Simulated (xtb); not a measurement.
# GFN2-xTB run of C3H6Mg (MgMe(vinyl))

What is the electronic atomisation energy of C3H6Mg (MgMe(vinyl)) at GFN2-xTB? 

Program for the calculation: xtb 6.7.1.

6 further runs of the same task are left out: 6 set aside as unsound or not needed.

### Step 1. Starting point

The species is C3H6Mg (10 atoms), meant as a singlet with charge 0. As SMILES, `C=[CH][Mg][CH3]`. Geometry: a GFN1-xTB relaxation, a rough one for these elements and not checked as a minimum.

Bond lengths: Mg1–C2 2.096 Å, Mg1–C6 2.100 Å, C6–C7 1.326 Å, C2–H3 1.091 Å, C2–H4 1.091 Å, C2–H5 1.092 Å, C6–H8 1.094 Å, C7–H9 1.088 Å, C7–H10 1.092 Å. Some angles: C2–Mg1–C6 177.2°, Mg1–C6–C7 123.0°, Mg1–C2–H3 111.7°, Mg1–C2–H4 112.0°, Mg1–C2–H5 109.0°, Mg1–C6–H8 121.0°, C7–C6–H8 115.9°, C6–C7–H9 123.4°, C6–C7–H10 122.3°, H3–C2–H4 108.0°.

### Step 2. Energy and forces at GFN2-xTB

The input, geom.xyz:

```xyz
10
C3H6Mg
Mg    -0.04481000    -0.27804000     0.44239000
C     -0.08485000    -0.30801000     2.53736000
H     -0.75358000     0.45477000     2.93926000
H      0.90547000    -0.14894000     2.96700000
H     -0.44504000    -1.28277000     2.87258000
C     -0.07239000    -0.32703000    -1.65637000
C      0.19266000     0.73307000    -2.40776000
H     -0.31786000    -1.24669000    -2.19585000
H      0.45113000     1.70754000    -1.99949000
H      0.16926000     0.69612000    -3.49912000
```

On the command line:

```bash
$ xtb geom.xyz --json --gfn 2 --grad | tee out.txt
```

Standard output:

```text
* xtb version 6.7.1
   ID    Z sym.   atoms
    1   12 Mg     1
    2    6 C      2, 6, 7
    3    1 H      3-5, 8-10

           -------------------------------------------------
          |                Calculation Setup                |
           -------------------------------------------------

          program call               : xtb geom.xyz --json --gfn 2 --grad
          coordinate file            : geom.xyz
          omp threads                :                     1

           -------------------------------------------------
          |                 G F N 2 - x T B                 |
           -------------------------------------------------

      * Hamiltonian:
        H0-scaling (s, p, d)           1.850000    2.230000    2.230000
        zeta-weighting                 0.500000
      * Dispersion:
        s8                             2.700000
        a1                             0.520000
        a2                             5.000000
        s9                             5.000000
      * Repulsion:
        kExp                           1.500000    1.000000
        rExp                           1.000000
      * Coulomb:
        alpha                          2.000000
        third order                    shell-resolved
        anisotropic                    true
        a3                             3.000000
        a5                             4.000000
        cn-shift                       1.200000
        cn-exp                         4.000000
        max-rad                        5.000000

          ...................................................
          :                      SETUP                      :
          :.................................................:
          :  # basis functions                  28          :
          :  # atomic orbitals                  27          :
          :  # shells                           15          :
          :  # electrons                        20          :
          :  max. iterations                   250          :
          :  Hamiltonian                  GFN2-xTB          :
          :  restarted?                      false          :
          :  GBSA solvation                  false          :
          :  PC potential                    false          :
          :  electronic temp.          300.0000000     K    :
          :  accuracy                    1.0000000          :
          :  -> integral cutoff          0.2500000E+02      :
          :  -> integral neglect         0.1000000E-07      :
          :  -> SCF convergence          0.1000000E-05 Eh   :
          :  -> wf. convergence          0.1000000E-03 e    :
          :  Broyden damping             0.4000000          :
          :  net charge                          0          :
          :  unpaired electrons                  0          :
          ...................................................

 iter      E             dE          RMSdq      gap      omega  full diag
   1     -8.5226410 -0.852264E+01  0.251E+01    0.29       0.0  T
   2     -7.2660697  0.125657E+01  0.185E+01    0.55       1.0  T
   3     -9.6140963 -0.234803E+01  0.752E+00    2.36       1.0  T
   4     -9.9542949 -0.340199E+00  0.725E+00    2.85       1.0  T
   5    -10.0014494 -0.471545E-01  0.719E+00    2.42       1.0  T
   6     -9.9963016  0.514774E-02  0.715E+00    2.51       1.0  T
   7    -10.0117509 -0.154492E-01  0.499E+00    2.49       1.0  T
   8    -10.0388363 -0.270854E-01  0.319E+00    2.36       1.0  T
   9    -10.0383689  0.467405E-03  0.253E+00    2.45       1.0  T
  10    -10.0484861 -0.101172E-01  0.189E+00    2.36       1.0  T
  11    -10.0428712  0.561486E-02  0.264E+00    2.41       1.0  T
  12    -10.0561876 -0.133163E-01  0.234E-01    2.17       1.0  T
  13    -10.0564469 -0.259332E-03  0.344E-01    2.19       1.0  T
  14    -10.0565917 -0.144807E-03  0.425E-02    2.17       1.0  T
  15    -10.0565900  0.169733E-05  0.583E-02    2.17       1.0  T
  16    -10.0565981 -0.804741E-05  0.739E-03    2.17       4.3  T
  17    -10.0565981 -0.644149E-07  0.276E-03    2.17      11.5  T
  18    -10.0565982 -0.208255E-07  0.123E-03    2.17      25.7  T
  19    -10.0565982 -0.547563E-08  0.735E-04    2.17      43.0  T
  20    -10.0565982 -0.210562E-08  0.206E-04    2.17     153.5  T

   *** convergence criteria satisfied after 20 iterations ***

         #    Occupation            Energy/Eh            Energy/eV
      -------------------------------------------------------------
         1        2.0000           -0.5753180             -15.6552
       ...           ...                  ...                  ...
         4        2.0000           -0.4655819             -12.6691
         5        2.0000           -0.4356490             -11.8546
         6        2.0000           -0.4354737             -11.8498
         7        2.0000           -0.4290489             -11.6750
         8        2.0000           -0.3837728             -10.4430
         9        2.0000           -0.3792708             -10.3205
        10        2.0000           -0.3160367              -8.5998 (HOMO)
        11                         -0.2361803              -6.4268 (LUMO)
        12                         -0.1820171              -4.9529
        13                         -0.0372197              -1.0128
        14                         -0.0262982              -0.7156
        15                          0.0058184               0.1583
       ...                                ...                  ...
        27                          0.8789878              23.9185
      -------------------------------------------------------------
                  HL-Gap            0.0798564 Eh            2.1730 eV
             Fermi-level           -0.2761085 Eh           -7.5133 eV

 SCC (total)                   0 d,  0 h,  0 min,  0.005 sec
 SCC setup                      ...        0 min,  0.000 sec (  1.084%)
 Dispersion                     ...        0 min,  0.000 sec (  0.725%)
 classical contributions        ...        0 min,  0.000 sec (  0.109%)
 integral evaluation            ...        0 min,  0.000 sec (  9.558%)
 iterations                     ...        0 min,  0.003 sec ( 69.800%)
 molecular gradient             ...        0 min,  0.001 sec ( 17.566%)
 printout                       ...        0 min,  0.000 sec (  0.963%)

         :::::::::::::::::::::::::::::::::::::::::::::::::::::
         ::                     SUMMARY                     ::
         :::::::::::::::::::::::::::::::::::::::::::::::::::::
         :: total energy              -9.897713211442 Eh    ::
         :: gradient norm              0.006709633142 Eh/a0 ::
         :: HOMO-LUMO gap              2.173002837560 eV    ::
         ::.................................................::
         :: SCC energy               -10.056598969281 Eh    ::
         :: -> isotropic ES            0.032978627645 Eh    ::
         :: -> anisotropic ES          0.005795088595 Eh    ::
         :: -> anisotropic XC          0.006409063202 Eh    ::
         :: -> dispersion             -0.003785691586 Eh    ::
         :: repulsion energy           0.158885757839 Eh    ::
         :: add. restraining           0.000000000000 Eh    ::
         :: total charge               0.000000000000 e     ::
         :::::::::::::::::::::::::::::::::::::::::::::::::::::

           -------------------------------------------------
          |                Property Printout                |
           -------------------------------------------------

    * Orbital Energies and Occupations

         #    Occupation            Energy/Eh            Energy/eV
      -------------------------------------------------------------
         1        2.0000           -0.5753180             -15.6552
         2        2.0000           -0.5417699             -14.7423
         3        2.0000           -0.5094057             -13.8616
         4        2.0000           -0.4655819             -12.6691
         5        2.0000           -0.4356490             -11.8546
         6        2.0000           -0.4354737             -11.8498
         7        2.0000           -0.4290489             -11.6750
         8        2.0000           -0.3837728             -10.4430
         9        2.0000           -0.3792708             -10.3205
        10        2.0000           -0.3160367              -8.5998 (HOMO)
        11                         -0.2361803              -6.4268 (LUMO)
        12                         -0.1820171              -4.9529
        13                         -0.0372197              -1.0128
        14                         -0.0262982              -0.7156
        15                          0.0058184               0.1583
        16                          0.0059825               0.1628
        17                          0.0417221               1.1353
        18                          0.0632945               1.7223
        19                          0.1401797               3.8145
        20                          0.1929961               5.2517
        21                          0.2063089               5.6140
       ...                                ...                  ...
        27                          0.8789878              23.9185
      -------------------------------------------------------------
                  HL-Gap            0.0798564 Eh            2.1730 eV
             Fermi-level           -0.2761085 Eh           -7.5133 eV

     #   Z          covCN         q      C6AA      α(0)
     1  12          1.662     0.427   108.588    24.505
     2   6          3.573    -0.266    26.885     7.539
     3   1          0.925     0.022     2.696     2.568
     4   1          0.925     0.023     2.689     2.564
     5   1          0.926     0.023     2.693     2.566
     6   6          2.704    -0.195    33.121     9.420
     7   6          2.888    -0.076    29.891     8.964
     8   1          0.924     0.022     2.707     2.573
     9   1          0.925     0.013     2.843     2.637
    10   1          0.924     0.008     2.930     2.677

 Mol. C6AA /au·bohr⁶  :       1298.831030
 Mol. C8AA /au·bohr⁸  :      46640.574962
 Mol. α(0) /au        :         66.011888

Wiberg/Mayer (AO) data.
largest (>0.10) Wiberg bond orders for each atom

 ---------------------------------------------------------------------------
     #   Z sym  total        # sym  WBO       # sym  WBO       # sym  WBO
 ---------------------------------------------------------------------------
     1  12      1.807 --     2      0.776     6      0.696
     2   6      3.861 --     4      0.949     3      0.948     5      0.948
                             1      0.776     6      0.224
     3   1      0.999 --     2      0.948
     4   1      0.999 --     2      0.949
     5   1      0.998 --     2      0.948
     6   6      3.852 --     7      1.986     8      0.934     1      0.696
                             2      0.224
     7   6      3.990 --     6      1.986    10      0.955     9      0.949
     8   1      0.999 --     6      0.934
     9   1      1.000 --     7      0.949
    10   1      0.989 --     7      0.955
 ---------------------------------------------------------------------------

Topologies differ in total number of bonds
Writing topology from bond orders to xtbtopo.mol

molecular dipole:
                 x           y           z       tot (Debye)
 q only:       -0.006      -0.095       0.225
   full:        0.002      -0.068       0.296       0.771
molecular quadrupole (traceless):
                xx          xy          yy          xz          yz          zz
 q only:        3.179       0.025       3.327       0.228       0.626      -6.506
  q+dip:       -0.207       0.670       2.271       0.129       0.136      -2.063
   full:        2.770       0.307       3.923       0.214       0.495      -6.693

           -------------------------------------------------
          | TOTAL ENERGY               -9.897713211442 Eh   |
          | GRADIENT NORM               0.006709633142 Eh/α |
          | HOMO-LUMO GAP               2.173002837560 eV   |
           -------------------------------------------------

------------------------------------------------------------------------
------------------------------------------------------------------------
 total:
 * wall-time:     0 d,  0 h,  0 min,  0.011 sec
 *  cpu-time:     0 d,  0 h,  0 min,  0.011 sec
 * ratio c/w:     1.000 speedup
 SCF:
 * wall-time:     0 d,  0 h,  0 min,  0.005 sec
 *  cpu-time:     0 d,  0 h,  0 min,  0.005 sec
 * ratio c/w:     1.000 speedup
```

Standard error:

```text
normal termination of xtb
```

It took 0.021 s on 1 thread of Arm Neoverse V2, shared host.

### Step 3. The C atom: a single-point energy at GFN2-xTB

The input, .CHRG:

```
0
```

The input, .UHF:

```
2
```

The input, mol.coord:

```
$coord
      0.000000000000      0.000000000000      0.000000000000  c
$end
```

Run the same way, it converges to -1.79330 Eh (log not shown).

### Step 4. The H atom: the energy at GFN2-xTB

The input, coord:

```
$coord
      0.000000000000      0.000000000000      0.000000000000  h
$end
```

Run the same way, it converges to -0.39348 Eh (log not shown).

### Step 5. The Mg atom: a single-point energy at GFN2-xTB

.CHRG is that of step 3.

The input, .UHF:

```
0
```

The input, coord:

```
$coord angs
     0.0000000     0.0000000     0.0000000  Mg
$end
```

Run the same way, it converges to -0.46597 Eh (log not shown).

### Step 6. Results

At GFN2-xTB:

```
                                quantity         value
                  molecule: total energy   -9.89771 Eh
                 molecule: dipole moment        0.77 D
                   molecule: HOMO energy      -8.60 eV
                   molecule: LUMO energy      -6.43 eV
                 molecule: HOMO–LUMO gap       2.17 eV
             molecule: dispersion energy  -9.94 kJ/mol
      molecule: largest force on an atom    0.191 eV/Å
molecule: mean polarisability (D4 model)    66.0 bohr³
                    C atom: total energy   -1.79330 Eh
                   C atom: dipole moment        0.00 D
     C atom: HOMO energy (partly filled)     -12.88 eV
                     C atom: LUMO energy     -12.88 eV
  C atom: mean polarisability (D4 model)    12.3 bohr³
                    H atom: total energy   -0.39348 Eh
                   H atom: dipole moment        0.00 D
     H atom: HOMO energy (partly filled)     -10.71 eV
  H atom: mean polarisability (D4 model)     5.0 bohr³
                   Mg atom: total energy   -0.46597 Eh
                  Mg atom: dipole moment        0.00 D
                    Mg atom: HOMO energy      -6.34 eV
                    Mg atom: LUMO energy      -1.46 eV
                  Mg atom: HOMO–LUMO gap       4.88 eV
 Mg atom: mean polarisability (D4 model)    75.6 bohr³
           electronic atomisation energy     46.013 eV
```

In words: The method runs without spin polarisation, so open shells lack the exchange term that lowers high spin: such energies come out too high. Taking the molecule apart into free atoms costs 46.01 eV (4440 kJ/mol), before zero-point energy and without spin-orbit coupling. Tight-binding and semi-empirical models aren't fitted to free atoms, so this value can be far from the true one. Mulliken charges (molecule) run from -0.27 on C2 to +0.43 on Mg1.
